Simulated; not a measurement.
**BH₃SNO−: geometry optimisation**

Aim: relax BH₃SNO− at this level.

The runs use an electronic-structure code; RKS wB97X-V/def2-SVPD.

### 1 The system as given

SMILES `NB(O)[S-]`, 7 atoms, charge -1, spin multiplicity 1.

Atoms are counted from 1 here; the program's logs count them from 0.

Bond lengths: N1–B2 1.446 Å, N1–H5 1.017 Å, N1–H6 1.014 Å, B2–O3 1.425 Å, B2–S4 1.797 Å, O3–H7 0.974 Å. Angles: B2–N1–H5 123.3°, B2–N1–H6 121.0°, H5–N1–H6 115.7°, N1–B2–O3 113.0°, N1–B2–S4 125.0°, O3–B2–S4 122.1°, B2–O3–H7 104.0°.

Coordinates:

```xyz
7
charge -1, multiplicity 1
N    -0.51690    0.99727   -0.05200
B    -0.01400   -0.35834   -0.01936
O     1.37432   -0.42892    0.29580
S    -0.99691   -1.82989   -0.33398
H     0.06829    1.81405    0.10812
H    -1.48536    1.18863   -0.28160
H     1.57058   -1.38278    0.28302
```

### 2 Relaxation

Contents of input.yaml:

```yaml
crystal:
  periodic: [false, false, false]
  atoms:
    - { symbol: "N", position_ang: [-0.516899, 0.997268, -0.051997] }
    - { symbol: B, position_ang: [-0.014, -0.358344, -0.019361] }
    - { symbol: O, position_ang: [1.374323, -0.428922, 0.295796] }
    - { symbol: S, position_ang: [-0.996906, -1.829892, -0.333977] }
    - { symbol: H, position_ang: [0.068286, 1.814047, 0.108116] }
    - { symbol: H, position_ang: [-1.485362, 1.188629, -0.281603] }
    - { symbol: H, position_ang: [1.570577, -1.382785, 0.283016] }
total_charge: -1
basis:
  gaussian: { orbitals: def2-SVPD }
hamiltonian:
  xc: { name: wB97X-V }
output:
  forces: true
relax:
  f_tol: 0.003
  max_steps: 120
```

Command:

```sh
$ dft run input.yaml --threads 1 --pin off --max-ram 2560MiB --backend cpu --events-out ev --progress --plain --runs-dir out
```

The log of the run:

```text
Warning: RAYON_NUM_THREADS=1 ignored (pool sized by the plan → 1); use --threads N
The last accepted step is kept in <dir> (removed where the run ends without a failure and the disk answers)
Engine: dft, aarch64-unknown-linux-gnu
Functional definition: wB97X-V
  parameter omega = 0.3/bohr
  parameter cx = 0.167
  parameter cx1 = 0.603
  parameter cx2 = 1.194
  parameter css0 = 0.556
  parameter css1 = -0.257
  parameter cos0 = 1.219
  parameter cos1 = -1.850
  parameter b = 6.0
  parameter c = 0.01
  exchange = spin_sum(e_x_unif_sr(omega)*poly(b97_u_x, 1 - cx, cx1, cx2)) + cx*exact_x_sr(omega) + exact_x_lr(omega)
  correlation = spin_sum(e_c_pw_same_spin*poly(b97_u_same, css0, css1))
      + integral(e_c_pw_opposite_spin*poly(b97_u_opposite, cos0, cos1)) + vv10(b, c)
986 factors; their error is unknown
410 factors; integrals over basis functions are off by at most 6.7e-7 eV
mean field evaluation 1: about -15090.9461 eV, gradient 3.0e1 eV
mean field evaluation 2: about -15092.2158 eV, gradient 2.4e1 eV
mean field evaluation 4: about -15093.2986 eV, gradient 1.7e0 eV
mean field evaluation 8: about -15093.3046 eV, gradient 1.2e-1 eV
mean field evaluation 16: about -15093.3505 eV, gradient 1.8e-4 eV
mean field -15093.35051989 eV, -554.6704009654 hartree, gradient 4.9e-5 eV, S^2 0.000000; 0 other end points of the search recorded, 0 dependent functions left out
the calculation of the forces begins
reference -15093.35051784 eV, -554.6704008901 hartree; 20, 20 occupied and 94, 94 virtual orbitals, 986 factors
relax step   1: F+E_penalty+E_count = -15093.35051989 eV  Δ(F+E_penalty+E_count) = +0.000e0 eV  max|allowed force component| = 5.558e-1 eV/Å  Δτ_max = 0.0000 Å  (31 SCF iters, accepted)
these checks for a lower state are left out or cut short: starts, cluster_reference, orbital_swaps, neighbouring_geometries, increment
986 factors; their error is unknown
410 factors; integrals over basis functions are off by at most 6.7e-7 eV
mean field -15093.35780178 eV, -554.6706685699 hartree, gradient 9.7e-6 eV, S^2 0.000000; 0 other end points of the search recorded, 0 dependent functions left out
the calculation of the forces begins
reference -15093.35779973 eV, -554.6706684947 hartree; 20, 20 occupied and 94, 94 virtual orbitals, 986 factors
relax step   2: F+E_penalty+E_count = -15093.35780178 eV  Δ(F+E_penalty+E_count) = -7.282e-3 eV  max|allowed force component| = 1.656e-1 eV/Å  Δτ_max = 0.0092 Å  (36 SCF iters, accepted)
these checks for a lower state are left out or cut short: starts, cluster_reference, orbital_swaps, neighbouring_geometries, increment
986 factors; their error is unknown
410 factors; integrals over basis functions are off by at most 6.7e-7 eV
mean field evaluation 32: about -15093.3589 eV, gradient 9.6e-6 eV
mean field -15093.35888545 eV, -554.6707083941 hartree, gradient 9.6e-6 eV, S^2 0.000000; 0 other end points of the search recorded, 0 dependent functions left out
the calculation of the forces begins
reference -15093.35888340 eV, -554.6707083189 hartree; 20, 20 occupied and 94, 94 virtual orbitals, 986 factors
relax step   3: F+E_penalty+E_count = -15093.35888545 eV  Δ(F+E_penalty+E_count) = -1.084e-3 eV  max|allowed force component| = 3.574e-2 eV/Å  Δτ_max = 0.0061 Å  (37 SCF iters, accepted)
these checks for a lower state are left out or cut short: starts, cluster_reference, orbital_swaps, neighbouring_geometries, increment
986 factors; their error is unknown
410 factors; integrals over basis functions are off by at most 6.7e-7 eV
mean field -15093.35887860 eV, -554.6707081424 hartree, gradient 9.7e-6 eV, S^2 0.000000; 0 other end points of the search recorded, 0 dependent functions left out
the calculation of the forces begins
reference -15093.35887655 eV, -554.6707080673 hartree; 20, 20 occupied and 94, 94 virtual orbitals, 986 factors
relax step   4: F+E_penalty+E_count = -15093.35887860 eV  Δ(F+E_penalty+E_count) = +6.847e-6 eV  max|allowed force component| = 4.073e-2 eV/Å  Δτ_max = 0.0052 Å  (37 SCF iters, rejected (line search))
these checks for a lower state are left out or cut short: starts, cluster_reference, orbital_swaps, neighbouring_geometries, increment
986 factors; their error is unknown
410 factors; integrals over basis functions are off by at most 6.7e-7 eV
mean field -15093.35900019 eV, -554.6707126106 hartree, gradient 9.7e-6 eV, S^2 0.000000; 0 other end points of the search recorded, 0 dependent functions left out
the calculation of the forces begins
reference -15093.35899814 eV, -554.6707125355 hartree; 20, 20 occupied and 94, 94 virtual orbitals, 986 factors
relax step   5: F+E_penalty+E_count = -15093.35900019 eV  Δ(F+E_penalty+E_count) = -1.147e-4 eV  max|allowed force component| = 1.859e-2 eV/Å  Δτ_max = 0.0025 Å  (38 SCF iters, accepted)
these checks for a lower state are left out or cut short: starts, cluster_reference, orbital_swaps, neighbouring_geometries, increment
986 factors; their error is unknown
410 factors; integrals over basis functions are off by at most 6.7e-7 eV
mean field -15093.35911399 eV, -554.6707167928 hartree, gradient 9.7e-6 eV, S^2 0.000000; 0 other end points of the search recorded, 0 dependent functions left out
the calculation of the forces begins
reference -15093.35911194 eV, -554.6707167176 hartree; 20, 20 occupied and 94, 94 virtual orbitals, 986 factors
relax step   6: F+E_penalty+E_count = -15093.35911399 eV  Δ(F+E_penalty+E_count) = -1.138e-4 eV  max|allowed force component| = 1.922e-3 eV/Å  Δτ_max = 0.0064 Å  (36 SCF iters, accepted)
986 factors; their error is unknown
410 factors; integrals over basis functions are off by at most 6.7e-7 eV
mean field evaluation 64: about -15093.3131 eV, gradient 3.7e-2 eV
mean field -15093.35911399 eV, -554.6707167928 hartree, gradient 1.1e-5 eV, S^2 0.000000; 1 other end points of the search recorded, 0 dependent functions left out
the calculation of the forces begins
reference -15093.35911194 eV, -554.6707167176 hartree; 20, 20 occupied and 94, 94 virtual orbitals, 986 factors
Total energy: -15093.35911194 eV, -554.6707167176 hartree
Atom 0 at    -0.514873     0.994360    -0.062697 Å, force    -0.001313    -0.000519    -0.000980 eV/Å
Atom 1 at    -0.019506    -0.360768    -0.024037 Å, force    -0.000063     0.001922    -0.000021 eV/Å
Atom 2 at     1.360766    -0.428471     0.290740 Å, force     0.000522     0.001011     0.000070 eV/Å
Atom 3 at    -0.997924    -1.826420    -0.331588 Å, force    -0.000604    -0.000419    -0.000064 eV/Å
Atom 4 at     0.073246     1.795902     0.115326 Å, force     0.000779    -0.001354     0.000470 eV/Å
Atom 5 at    -1.479035     1.191682    -0.276095 Å, force     0.000489    -0.000132     0.000353 eV/Å
Atom 6 at     1.577345    -1.366283     0.288343 Å, force     0.000190    -0.000509     0.000170 eV/Å
Dipole moment:     0.377127     0.810576     0.130927 e Å
```

It took 93 s on 1 thread of Arm Neoverse V1, shared host; peak memory 0.31 GiB.

Step by step:

```
step  energy from step 1 (eV)  largest force component (eV/Å)
   1                   0.0000                          0.5558
   2                  -0.0073                          0.1656
   3                  -0.0084                          0.0357
   4                  -0.0084                          0.0407
   5                  -0.0085                          0.0186
   6                  -0.0086                          0.0019
```

Bond lengths before and after, largest changes first:

```
 bond  before (Å)  after (Å)  change (Å)
O3–H7       0.974      0.962      -0.011
B2–S4       1.797      1.789      -0.009
B2–O3       1.425      1.417      -0.008
N1–H5       1.017      1.010      -0.007
N1–H6       1.014      1.007      -0.007
N1–B2       1.446      1.443      -0.003
```

### 3 Summary of results

```
             quantity      value
        energy gained  0.0086 eV
root mean square move    0.013 Å
```

What this shows: Bond lengths: N1–B2 1.443 Å, N1–H5 1.010 Å, N1–H6 1.007 Å, B2–O3 1.417 Å, B2–S4 1.789 Å, O3–H7 0.962 Å. Angles: B2–N1–H5 122.7°, B2–N1–H6 121.2°, H5–N1–H6 116.1°, N1–B2–O3 112.6°, N1–B2–S4 125.2°, O3–B2–S4 122.1°, B2–O3–H7 105.4°. No frequencies were computed here.
